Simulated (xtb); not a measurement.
**GFN0-xTB run of CH4BrFSn (SMILES [CH3][SnH]([F])[Br])**

What is the bond dissociation energy of CH4BrFSn at GFN0-xTB? 

The calculation is run with xtb 6.7.1 later snapshot.

### 1 Starting point

CH4BrFSn has 8 atoms, charge 0, and is taken as a singlet. As SMILES, `[CH3][SnH]([F])[Br]`. The coordinates come from a PBE0-D4/def2-TZVP relaxation. The run starts from this shape.

Bond lengths: C1–Sn2 2.115 Å, Sn2–F3 1.920 Å, Sn2–Br4 2.469 Å, C1–H5 1.089 Å, C1–H6 1.090 Å, C1–H7 1.089 Å, Sn2–H8 1.700 Å. Some angles: C1–Sn2–F3 105.6°, C1–Sn2–Br4 109.6°, F3–Sn2–Br4 104.9°, C1–Sn2–H8 121.8°, F3–Sn2–H8 105.1°, Br4–Sn2–H8 108.5°, Sn2–C1–H5 108.1°, Sn2–C1–H6 109.4°, Sn2–C1–H7 109.8°, H5–C1–H6 109.8°.

### 2 An optimisation with harmonic vibrations at GFN0-xTB

mol.coord reads:

```
$coord
     -0.501533313476      2.181121893043      0.354890566205  c
      0.576177495398     -1.541827545082     -0.623987566351  sn
      3.381097982180     -2.346850874173      1.533323777521  f
     -2.791692403910     -4.520602835330      0.621152977164  br
     -0.943918199251      2.210790593200      2.364614299744  h
      1.056356903666      3.469348192200     -0.037227604655  h
     -2.161468741347      2.733299866659     -0.730190174555  h
      1.559024052816     -2.293938542683     -3.588022992827  h
$end
```

Launch:

```
$ xtb mol.coord --ohess --gfn 0 | tee mol.out
```

The program printed (excerpt; [...] marks lines left out):

```text
* xtb version 6.7.1
[...]
          :  # basis functions                  36          :
[...]
          :  # electrons                        26          :
[...]
 Zeroth order Hamiltonian       ...        0 min,  0.000 sec ( 16.952%)
[...]
   *** GEOMETRY OPTIMIZATION CONVERGED AFTER 9 ITERATIONS ***
[...]
         ::                     SUMMARY                     ::
         :::::::::::::::::::::::::::::::::::::::::::::::::::::
         :: total energy             -14.293727780939 Eh    ::
         :: gradient norm              0.000927370390 Eh/a0 ::
         :: HOMO-LUMO gap              4.776494438816 eV    ::
         ::.................................................::
         :: H0 energy                -14.286533147163 Eh    ::
         :: repulsion energy           0.081378444564 Eh    ::
         :: electrostat energy        -0.086799837970 Eh    ::
         :: -> Gsolv                   0.000000000000 Eh    ::
         ::    -> Gsasa                0.000000000000 Eh    ::
         ::    -> Gshift               0.000000000000 Eh    ::
         :: dispersion energy         -0.001773240370 Eh    ::
         :: short-range corr.         -0.000000000000 Eh    ::
         :: add. restraining           0.000000000000 Eh    ::
         :: total charge              -0.000000000000 e     ::
         :::::::::::::::::::::::::::::::::::::::::::::::::::::
[...]
        13        2.0000           -0.4259482             -11.5906 (HOMO)
        14                         -0.2504153              -6.8141 (LUMO)
[...]
     #   Z          covCN         q      C6AA      α(0)
     1   6          3.657    -0.643    41.425     9.341
     2  50          3.360     0.652   313.268    32.854
     3   9          0.708    -0.256    11.890     3.973
     4  35          0.837    -0.300   188.784    22.167
     5   1          0.926     0.206     1.071     1.618
     6   1          0.926     0.198     1.106     1.645
     7   1          0.926     0.190     1.151     1.677
     8   1          0.929    -0.047     4.006     3.130
[...]
 projected vibrational frequencies (cm⁻¹)
eigval :       -0.00    -0.00    -0.00     0.00     0.00     0.00
Molecule has no symmetry elements
It seems to be the C1 point group
eigval :       44.69    85.74    96.09   115.49   258.23   370.54
eigval :      476.43   509.63   532.14   726.34   745.99  1266.68
eigval :     1414.86  1419.53  1847.44  3046.17  3096.78  3110.39
 reduced masses (amu)
    1:      4.99    2:     32.70    3:     48.92    4:     26.46    5:      9.63    6:     13.86
[...]
         ::                  THERMODYNAMIC                  ::
         :::::::::::::::::::::::::::::::::::::::::::::::::::::
         :: total free energy         -14.284499092521 Eh   ::
         ::.................................................::
         :: total energy              -14.293727780939 Eh   ::
         :: zero point energy           0.043656881568 Eh   ::
         :: G(RRHO) w/o ZPVE           -0.034428193150 Eh   ::
         :: G(RRHO) contrib.            0.009228688418 Eh   ::
         :::::::::::::::::::::::::::::::::::::::::::::::::::::
[...]
          | TOTAL ENERGY              -14.293727780939 Eh   |
          | TOTAL ENTHALPY            -14.241537746247 Eh   |
          | TOTAL FREE ENERGY         -14.284499092521 Eh   |
          | GRADIENT NORM               0.000927370390 Eh/α |
[...]
```

Standard error:

```text
normal termination of xtb
```

It took 0.091 s on 1 thread of Arm Neoverse V2, shared host.

### 3 CH3: an optimisation with harmonic vibrations at GFN0-xTB

xcontrol reads:

```
$chrg 0
$spin 1
$end
```

coord reads:

```
$coord
     -0.501533313476      2.181121893043      0.354890566205  c
     -0.943918199251      2.210790593200      2.364614299744  h
      1.056356903666      3.469348192200     -0.037227604655  h
     -2.161468741347      2.733299866659     -0.730190174555  h
$end
```

Launch:

```
$ xtb coord --gfn 0 -I xcontrol --ohess -P 1 | tee xtb.out
```

The program printed (excerpt; [...] marks lines left out):

```text
* xtb version 6.7.1
[...]
          :  # basis functions                  10          :
[...]
          :  # electrons                         7          :
[...]
 Zeroth order Hamiltonian       ...        0 min,  0.000 sec ( 22.741%)
[...]
   *** GEOMETRY OPTIMIZATION CONVERGED AFTER 8 ITERATIONS ***
[...]
         ::                     SUMMARY                     ::
         :::::::::::::::::::::::::::::::::::::::::::::::::::::
         :: total energy              -3.711342559019 Eh    ::
         :: gradient norm              0.000044706158 Eh/a0 ::
         :: HOMO-LUMO gap              6.101731697969 eV    ::
         ::.................................................::
         :: H0 energy                 -3.762057853206 Eh    ::
         :: repulsion energy           0.069122938534 Eh    ::
         :: electrostat energy        -0.018194441594 Eh    ::
         :: -> Gsolv                   0.000000000000 Eh    ::
         ::    -> Gsasa                0.000000000000 Eh    ::
         ::    -> Gshift               0.000000000000 Eh    ::
         :: dispersion energy         -0.000213202753 Eh    ::
         :: short-range corr.          0.000000000000 Eh    ::
         :: add. restraining           0.000000000000 Eh    ::
         :: total charge               0.000000000000 e     ::
         :::::::::::::::::::::::::::::::::::::::::::::::::::::
[...]
         4        1.0000           -0.3709316             -10.0936 (HOMO)
         5                         -0.1466971              -3.9918 (LUMO)
[...]
     #   Z          covCN         q      C6AA      α(0)
     1   6          2.781    -0.733    57.369    12.366
     2   1          0.927     0.244     0.899     1.483
     3   1          0.927     0.244     0.899     1.483
     4   1          0.927     0.244     0.899     1.483
[...]
          | TOTAL ENERGY               -3.711342559019 Eh   |
          | TOTAL ENTHALPY             -3.677642930527 Eh   |
          | TOTAL FREE ENERGY          -3.699205579750 Eh   |
          | GRADIENT NORM               0.000044706158 Eh/α |
[...]
```

Standard error:

```text
normal termination of xtb
```

It also wrote vibspectrum:

```text
$vibrational spectrum
#  mode     symmetry     wave number   IR intensity    selection rules
#                         cm**(-1)      (km*mol⁻¹)        IR
     1                      -0.00         0.00000          -
     2                      -0.00         0.00000          -
     3                      -0.00         0.00000          -
     4                      -0.00         0.00000          -
     5                       0.00         0.00000          -
     6                       0.00         0.00000          -
     7        a            404.88       216.87984         YES
     8        a           1393.90        46.74445         YES
     9        a           1393.93        46.74405         YES
    10        a           3108.67         0.00000         NO
    11        a           3346.41         0.27835         YES
    12        a           3346.43         0.27843         YES
$end
```

Wall time 0.026 s (1 thread of Arm Neoverse V2, shared host).

### 4 SnHBrF: an optimisation with harmonic vibrations at GFN0-xTB

coord reads:

```
$coord
      0.576177495398     -1.541827545082     -0.623987566351  sn
      3.381097982180     -2.346850874173      1.533323777521  f
     -2.791692403910     -4.520602835330      0.621152977164  br
      1.559024052816     -2.293938542683     -3.588022992827  h
$end
```

Launch:

```
$ xtb coord --gfn 0 -c 0 -u 1 --ohess | tee out.txt
```

The program printed (excerpt; [...] marks lines left out):

```text
* xtb version 6.7.1
[...]
          :  # basis functions                  26          :
[...]
          :  # electrons                        19          :
[...]
 Zeroth order Hamiltonian       ...        0 min,  0.000 sec ( 19.526%)
[...]
   *** GEOMETRY OPTIMIZATION CONVERGED AFTER 7 ITERATIONS ***
[...]
         ::                     SUMMARY                     ::
         :::::::::::::::::::::::::::::::::::::::::::::::::::::
         :: total energy             -10.477263027106 Eh    ::
         :: gradient norm              0.000389866099 Eh/a0 ::
         :: HOMO-LUMO gap              5.348069945766 eV    ::
         ::.................................................::
         :: H0 energy                -10.413592657011 Eh    ::
         :: repulsion energy           0.010148946893 Eh    ::
         :: electrostat energy        -0.073099105015 Eh    ::
         :: -> Gsolv                   0.000000000000 Eh    ::
         ::    -> Gsasa                0.000000000000 Eh    ::
         ::    -> Gshift               0.000000000000 Eh    ::
         :: dispersion energy         -0.000720211974 Eh    ::
         :: short-range corr.          0.000000000000 Eh    ::
         :: add. restraining           0.000000000000 Eh    ::
         :: total charge               0.000000000000 e     ::
         :::::::::::::::::::::::::::::::::::::::::::::::::::::
[...]
        10        1.0000           -0.4074735             -11.0879 (HOMO)
        11                         -0.2109355              -5.7398 (LUMO)
[...]
     #   Z          covCN         q      C6AA      α(0)
     1  50          2.445     0.552   386.264    39.379
     2   9          0.705    -0.249    11.810     3.960
     3  35          0.835    -0.287   188.395    22.144
     4   1          0.905    -0.017     3.371     2.872
[...]
          | TOTAL ENERGY              -10.477263027106 Eh   |
          | TOTAL ENTHALPY            -10.464038206130 Eh   |
          | TOTAL FREE ENERGY         -10.500654404600 Eh   |
          | GRADIENT NORM               0.000389866099 Eh/α |
[...]
```

Standard error:

```text
normal termination of xtb
```

It also wrote vibspectrum:

```text
$vibrational spectrum
#  mode     symmetry     wave number   IR intensity    selection rules
#                         cm**(-1)      (km*mol⁻¹)        IR
     1                      -0.00         0.00000          -
     2                      -0.00         0.00000          -
     3                       0.00         0.00000          -
     4                       0.00         0.00000          -
     5                       0.00         0.00000          -
     6                       0.00         0.00000          -
     7        a            113.14         2.39533         YES
     8        a            226.55         1.15044         YES
     9        a            331.76         1.41356         YES
    10        a            470.46         1.06809         YES
    11        a            556.80         1.29462         YES
    12        a           1549.45        19.41818         YES
$end
```

Wall time 0.038 s (1 thread of Arm Neoverse V2, shared host).

### 5 Outcome

At GFN0-xTB:

| quantity | value |
| --- | --- |
| run 1, GFN0-xTB: total energy at the end | -14.29373 Eh |
| run 1, GFN0-xTB: dipole moment | 5.20 D |
| run 1, GFN0-xTB: HOMO energy | -11.59 eV |
| run 1, GFN0-xTB: LUMO energy | -6.81 eV |
| run 1, GFN0-xTB: HOMO–LUMO gap | 4.78 eV |
| run 1, GFN0-xTB: dispersion energy | -4.66 kJ/mol |
| run 1, GFN0-xTB: mean polarisability (D4 model) | 76.4 bohr³ |
| run 1, GFN0-xTB: lowest harmonic wavenumber | 45 cm⁻¹ |
| run 1, GFN0-xTB: highest harmonic wavenumber | 3110 cm⁻¹ |
| run 1, GFN0-xTB: zero-point energy | 114.6 kJ/mol |
| CH3: total energy at the end | -3.71134 Eh |
| CH3: dipole moment | 0.00 D |
| CH3: HOMO energy (partly filled) | -10.09 eV |
| CH3: LUMO energy | -3.99 eV |
| CH3: dispersion energy | -0.56 kJ/mol |
| CH3: mean polarisability (D4 model) | 16.8 bohr³ |
| CH3: lowest harmonic wavenumber | 405 cm⁻¹ |
| CH3: highest harmonic wavenumber | 3346 cm⁻¹ |
| CH3: zero-point energy | 77.7 kJ/mol |
| SnHBrF: total energy at the end | -10.47726 Eh |
| SnHBrF: dipole moment | 4.80 D |
| SnHBrF: HOMO energy (partly filled) | -11.09 eV |
| SnHBrF: LUMO energy | -5.74 eV |
| SnHBrF: dispersion energy | -1.89 kJ/mol |
| SnHBrF: mean polarisability (D4 model) | 68.4 bohr³ |
| SnHBrF: lowest harmonic wavenumber | 113 cm⁻¹ |
| dissociation energy into BrFHSn and CH3 (relaxed fragments, no zero-point term) | 2.861 eV |

In words: The method runs without spin polarisation, so open shells lack the exchange term that lowers high spin: such energies come out too high. The dissociation energy into BrFHSn and CH3 (relaxed fragments, no zero-point term) is 2.86 eV (66 kcal/mol). All 18 modes (run 1, GFN0-xTB) are real, so the shape is a minimum at this level. All 6 modes (CH3) are real, so the shape is a minimum at this level. All 6 modes (SnHBrF) are real, so the shape is a minimum at this level.
